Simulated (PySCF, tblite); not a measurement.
# C₆H₇BrN₂Si: geometry, infrared bands and NMR shifts

Wanted: the infrared bands and NMR shifts of C₆H₇BrN₂Si (`Br[SiH2]/N=C/c1ccncc1`), by calculation.

The runs use tblite 0.8.0 and PySCF 2.14.0, with density-fitted response routines of our own; the level of theory stands in each step. All values are computed, except where a source is named. Atoms count from 0, in the outputs and in this text.

### Step 1. The starting structure

17 atoms, charge 0, multiplicity 1; geometry from: force field or distance geometry start.

Bonds of the start (Å): Br0–Si1 2.25, Si1–N2 1.78, N2–C3 1.29, C3–C4 1.48, C4–C5 1.38, C5–C6 1.39, C6–N7 1.34, N7–C8 1.34, C8–C9 1.38, C9–C4 1.38, Si1–H10 1.48, Si1–H11 1.48, C3–H12 1.08, C5–H13 1.10, C6–H14 1.11, C8–H15 1.09, C9–H16 1.09.

### Step 2. Relaxing the molecule with GFN2-xTB

Job settings and geometry (Å):

```
{"job": {"kind": "relax", "xc": "GFN2-xTB", "basis": "xTB"}, "charge": 0, "multiplicity": 1}
Br     3.533700    -2.009700    -0.832600
Si     3.487000     0.098600    -0.034500
N      1.805000     0.571500     0.279000
C      0.884200    -0.315800     0.095700
C     -0.547100    -0.031400     0.332800
C     -0.989600     1.214300     0.722500
C     -2.359700     1.377400     0.898700
N     -3.216100     0.362200     0.696700
C     -2.806800    -0.848500     0.308500
C     -1.456600    -1.046300     0.124400
H      3.997700     1.054900    -1.035700
H      4.273000     0.234600     1.210000
H      1.117700    -1.330500    -0.198400
H     -0.289500     2.042400     0.894600
H     -2.773900     2.352800     1.222500
H     -3.505500    -1.671600     0.147700
H     -1.160500    -2.042800    -0.192300
```

Launch:

```console
OMP_NUM_THREADS=1 python probes_run.py task.json out
```

This one command runs all jobs of the session in turn.

Output:

```text
step      E/eV     max force
  0    -764.57283    2.101
  1    -764.72886    1.510
  2    -764.80640    0.795
  3    -764.85818    0.504
  4    -764.87776    0.362
  5    -764.89956    0.282
  6    -764.90743    0.267
  7    -764.91588    0.248
  8    -764.92115    0.194
  9    -764.92527    0.165
 10    -764.92826    0.163
 11    -764.93075    0.182
 12    -764.93315    0.179
 13    -764.93584    0.133
 14    -764.93876    0.144
 15    -764.94222    0.158
 16    -764.94573    0.163
 17    -764.94809    0.137
 18    -764.94957    0.110
 19    -764.95100    0.095
 20    -764.95257    0.117
 21    -764.95423    0.122
 22    -764.95566    0.093
 23    -764.95692    0.088
 24    -764.95850    0.152
 25    -764.96090    0.198
 26    -764.96413    0.181
 27    -764.96708    0.134
 28    -764.96896    0.112
 29    -764.97031    0.085
 30    -764.97152    0.082
 31    -764.97262    0.085
 32    -764.97378    0.088
 33    -764.97492    0.083
 34    -764.97593    0.084
 35    -764.97685    0.066
 36    -764.97763    0.063
 37    -764.97822    0.058
 38    -764.97867    0.065
 39    -764.97901    0.050
 40    -764.97926    0.034
 41    -764.97944    0.027
 42    -764.97958    0.025
 43    -764.97965    0.022
 44    -764.97970    0.020
 45    -764.97975    0.019
 46    -764.97980    0.022
 47    -764.97984    0.016
 48    -764.97986    0.012
 49    -764.97988    0.012
 50    -764.97989    0.011
 51    -764.97990    0.009
```

The steps of the relaxation: (not every step is listed)

| step | energy from step 0 (eV) | largest force (eV/Å) |
| --- | --- | --- |
| 0 | 0.0000 | 2.1009 |
| 1 | -0.1560 | 1.5098 |
| 2 | -0.2336 | 0.7950 |
| 3 | -0.2853 | 0.5041 |
| 4 | -0.3049 | 0.3619 |
| 5 | -0.3267 | 0.2816 |
| 6 | -0.3346 | 0.2670 |
| 7 | -0.3431 | 0.2479 |
| 8 | -0.3483 | 0.1944 |
| 11 | -0.3579 | 0.1823 |
| 14 | -0.3659 | 0.1443 |
| 17 | -0.3753 | 0.1366 |
| 20 | -0.3797 | 0.1172 |
| 23 | -0.3841 | 0.0875 |
| 26 | -0.3913 | 0.1813 |
| 29 | -0.3975 | 0.0847 |
| 32 | -0.4010 | 0.0884 |
| 35 | -0.4040 | 0.0663 |
| 38 | -0.4058 | 0.0646 |
| 41 | -0.4066 | 0.0273 |
| 44 | -0.4069 | 0.0199 |
| 46 | -0.4070 | 0.0219 |
| 47 | -0.4070 | 0.0161 |
| 48 | -0.4070 | 0.0115 |
| 49 | -0.4071 | 0.0122 |
| 50 | -0.4071 | 0.0115 |
| 51 | -0.4071 | 0.0093 |

Close pairs (by a distance rule), those that changed most:

```csv
bond,before (Å),after (Å),change (Å)
Si1–N2,1.775,1.709,-0.066
N2–C3,1.292,1.260,-0.032
Si1–H11,1.478,1.449,-0.029
Si1–H10,1.476,1.449,-0.026
C6–H14,1.108,1.082,-0.026
Br0–Si1,2.255,2.232,-0.023
C3–C4,1.478,1.457,-0.022
C6–N7,1.343,1.323,-0.021
```

The final coordinates are the input of the step that follows.

### Step 3. Infrared spectrum with GFN2-xTB

Job settings and geometry (Å):

```
{"job": {"kind": "ir", "xc": "GFN2-xTB", "basis": "xTB"}, "charge": 0, "multiplicity": 1}
Br     4.048270    -1.789003    -0.757054
Si     3.468486     0.231147    -0.005781
N      1.777270     0.349442     0.211704
C      0.849538    -0.486034     0.042782
C     -0.546590    -0.151500     0.289799
C     -0.924176     1.128693     0.700144
C     -2.268980     1.383239     0.906980
N     -3.215647     0.474802     0.738338
C     -2.860508    -0.738651     0.353368
C     -1.546552    -1.108647     0.114272
H      3.840418     1.170216    -1.045201
H      4.092033     0.371658     1.294979
H      1.033630    -1.513827    -0.301828
H     -0.171456     1.887110     0.844528
H     -2.612126     2.359693     1.222071
H     -3.671028    -1.444792     0.230522
H     -1.299581    -2.111515    -0.200071
```

Output:

```text
mode    cm-1     km/mol
  1      31.3      4.60
  2      42.7      5.12
  3      62.4      0.21
  4     116.8      1.03
  5     171.2     18.57
  6     223.0      0.63
  7     304.5     20.90
  8     324.8      0.02
  9     353.5      2.51
 10     415.7     26.64
 11     461.1     52.87
 12     522.8     68.86
 13     579.4     10.09
 14     596.7      4.42
 15     627.4      1.52
 16     696.0      6.02
 17     706.0    398.27
 18     746.7    284.09
 19     774.3     19.21
 20     856.3     42.51
 21     881.4      0.01
 22     893.6    359.34
 23     903.5      0.28
 24     916.2      0.21
 25     925.7      0.02
 26    1012.8      3.25
 27    1086.5      8.74
 28    1109.4      2.10
 29    1195.5      1.22
 30    1234.2     14.86
 31    1258.6     11.00
 32    1278.5      8.90
 33    1345.6     18.02
 34    1388.3      2.89
 35    1458.5     44.41
 36    1554.9     10.31
 37    1571.8     17.81
 38    1710.9    338.14
 39    2379.2    287.92
 40    2384.3    151.10
 41    2832.4     58.48
 42    3063.1     20.04
 43    3064.3     25.00
 44    3087.8     20.47
 45    3106.9      9.89
```

Which atoms move in the most intense modes:

```
cm⁻¹  km/mol                         atoms
 523    68.9  H10 31 %, H11 31 %, Si1 14 %
 706   398.3            H10 46 %, H11 44 %
 747   284.1            H11 48 %, H10 48 %
 894   359.3    N2 45 %, Si1 28 %, C3 13 %
1711   338.1              C3 51 %, N2 47 %
2379   287.9            H10 48 %, H11 47 %
2384   151.1            H11 50 %, H10 49 %
2832    58.5                      H12 93 %
```

### Step 4. Nuclear shieldings: PBE0/pcSseg-1

The job, as its differences from that of step 3:

```diff
@@ -1,2 +1,2 @@
-{"job": {"kind": "ir", "xc": "GFN2-xTB", "basis": "xTB"}, "charge": 0, "multiplicity": 1}
+{"job": {"kind": "nmr", "xc": "PBE0", "basis": "pcSseg-1"}, "charge": 0, "multiplicity": 1}
 Br     4.048270    -1.789003    -0.757054
```

Method: GIAO PBE0/pcSseg-1 NMR shielding, non-relativistic, gas phase.

Output:

```text
coarse grid: 72368 points
cycle   1  E = -3204.8428844813  dE =  4.981e-01  |g| = 8.020e-01  |ddm| = 4.318e+00
cycle   2  E = -3204.7887774931  dE =  5.411e-02  |g| = 7.598e-01  |ddm| = 1.386e+00
cycle   3  E = -3204.8729962832  dE = -8.422e-02  |g| = 3.614e-01  |ddm| = 1.115e+00
cycle   4  E = -3204.9001975482  dE = -2.720e-02  |g| = 7.069e-02  |ddm| = 3.767e-01
cycle   5  E = -3204.9013419697  dE = -1.144e-03  |g| = 2.148e-02  |ddm| = 9.315e-02
cycle   6  E = -3204.9014416451  dE = -9.968e-05  |g| = 5.248e-03  |ddm| = 2.078e-02
cycle   7  E = -3204.9014475402  dE = -5.895e-06  |g| = 1.727e-03  |ddm| = 6.496e-03
final grid: 151840 points
cycle   8  E = -3204.9014577553  dE =  1.169e-06  |g| = 2.692e-03  |ddm| = 4.715e-03
cycle   9  E = -3204.9014538527  dE =  3.903e-06  |g| = 4.611e-03  |ddm| = 7.328e-03
cycle  10  E = -3204.9014596951  dE = -5.842e-06  |g| = 3.144e-04  |ddm| = 4.682e-03
cycle  11  E = -3204.9014597200  dE = -2.490e-08  |g| = 3.926e-05  |ddm| = 3.389e-04
cycle  12  E = -3204.9014597204  dE = -3.847e-10  |g| = 1.227e-05  |ddm| = 5.763e-05
converged SCF energy = -3204.9014597204

GIAO shielding tensors (ppm)
atom      isotropic    diamagn.    paramagn.     s11        s22        s33       span
  0 Br    2718.378    3125.935    -407.557   2600.190   2693.805   2861.140    260.950
  1 Si     374.759     878.407    -503.648    328.740    391.596    403.941     75.201
  2 N     -105.943     328.899    -434.841   -455.947   -114.437    252.555    708.502
  3 C        7.210     250.108    -242.899    -81.365    -10.480    113.473    194.839
  4 C       39.684     261.452    -221.768    -59.261      4.361    173.953    233.215
  5 C       61.272     251.363    -190.091    -44.257     44.934    183.140    227.397
  6 C       29.951     251.442    -221.490    -81.102     24.646    146.309    227.411
  7 N     -111.241     331.772    -443.013   -455.793   -182.496    304.567    760.360
  8 C       29.745     250.319    -220.575    -81.947     24.541    146.641    228.588
  9 C       55.184     253.419    -198.235    -47.952     43.271    170.234    218.186
 10 H       25.629      27.924      -2.296     21.019     24.185     31.681     10.662
 11 H       25.625      27.422      -1.797     21.089     24.167     31.619     10.530
 12 H       22.510      32.489      -9.980     18.203     21.364     27.962      9.759
 13 H       23.307      33.636     -10.329     18.884     22.874     28.162      9.278
 14 H       22.444      28.680      -6.236     18.321     21.937     27.075      8.754
 15 H       22.448      28.046      -5.597     18.555     21.928     26.861      8.306
 16 H       24.143      33.371      -9.228     21.325     22.752     28.351      7.025
```

Run time: 95 s. Hardware: 1 thread of Arm Neoverse N1, shared host; peak memory 1.1 GiB.

The references, computed at this level on geometries of the same kind, shield at (ppm): 1H TMS 31.72, 13C TMS 186.9, 29Si TMS 349.2, 15N NH3 267.7, 79Br HBr 2622. Their shielding less the atom's gives the shift. The references are single molecules in the gas phase, so shifts against H2O, NH3, PH3, H3PO4 or CFCl3 are not on the usual liquid scales and can be off by tens of ppm. Atoms listed in one row are averaged.

```
   atoms                                         environment  σ (ppm)  δ (ppm)  δ scaled to CDCl3
      C3                                          C=N carbon      7.2    179.7              173.5
  C6, C8                 aromatic CH next to a ring nitrogen     29.8    157.1              151.4
      C4                         substituted aromatic carbon     39.7    147.2              141.8
  C5, C9                                         aromatic CH     58.2    128.7              123.7
H14, H15  hydrogen on an aromatic CH next to a ring nitrogen    22.45     9.27               8.85
     H12                            hydrogen on a C=N carbon    22.51     9.21               8.79
H13, H16                          hydrogen on an aromatic CH    23.72     7.99               7.64
H10, H11               hydrogen on a silicon bonded to Br, N    25.63     6.09                  –
     Br0                                bromine bonded to Si     2718      -96                  –
     Si1                        silicon bonded to Br, N, 2 H    374.8    -25.6                  –
      N7                         pyridine-type ring nitrogen   -111.2    379.0                  –
      N2                                      imine nitrogen   -105.9    373.7                  –
```

The scaled column applies a straight-line fit of computed shieldings to shifts measured in CDCl3, with any fitted terms for Cl, Br or S neighbours (root-mean-square error 0.16 ppm for H, 1.9 ppm for C).

The run also stored atomic charges by several schemes (e):

```csv
atoms,Mulliken,IAO,Hirshfeld,ESP fit
Br0,-0.40,-0.30,-0.13,-0.18
Si1,0.80,0.86,0.36,0.24
N2,-0.57,-0.55,-0.23,-0.36
C3,0.30,0.08,0.07,0.15
C4,-0.25,0.00,0.00,0.51
"C5, C9",-0.09,-0.17,-0.04,-0.68
"C6, C8",0.18,-0.01,0.02,0.59
N7,-0.40,-0.27,-0.15,-0.74
```

Mayer bond orders: Br0–Si1 0.89, Si1–N2 1.02, N2–C3 1.87, C3–C4 1.04, C4–C5 1.37, C5–C6 1.40, C6–N7 1.46, N7–C8 1.49, C8–C9 1.39, C9–C4 1.35.

Ring of atoms C4, C5, C6, N7, C8, C9: NICS(0) -6.8, NICS(1) -11.0, NICS(1)zz -27.3 ppm (means of both faces).

### Step 5. What came out

```
                                                               quantity                           value
                              strongest single infrared mode (GFN2-xTB)            706 cm⁻¹, 398 km/mol
                                           zero-point energy (GFN2-xTB)                   71.8 kcal/mol
13C shifts against TMS (PBE0/pcSseg-1, means over atoms taken as alike)  179.7, 157.1, 147.2, 128.7 ppm
 1H shifts against TMS (PBE0/pcSseg-1, means over atoms taken as alike)      9.27, 9.21, 7.99, 6.09 ppm
                                79Br shifts against HBr (PBE0/pcSseg-1)                         -96 ppm
                                29Si shifts against TMS (PBE0/pcSseg-1)                       -25.6 ppm
                                 15N shifts against NH3 (PBE0/pcSseg-1)                379.0, 373.7 ppm
```

In words: The optimisation took 51 steps and gained 0.407 eV; among the close pairs (by a distance rule), Si1–N2 changed most, from 1.775 to 1.709 Å. No mode is imaginary among the 45: a minimum at this level. The strongest single mode, at 706 cm⁻¹, moves mainly H10 and H11. GFN2-xTB is a fitted tight-binding method: band positions and strengths are rough. Its intensities can rank the bands wrongly. At PBE0/pcSseg-1: The largest span, 760 ppm, is at N7, where the paramagnetic term is -443 ppm. NICS(1)zz of -27 ppm above the planar ring from C4 marks a diatropic (aromatic) ring current. Spin-orbit coupling is left out, which matters for shieldings and couplings at and beside the heavy atoms.
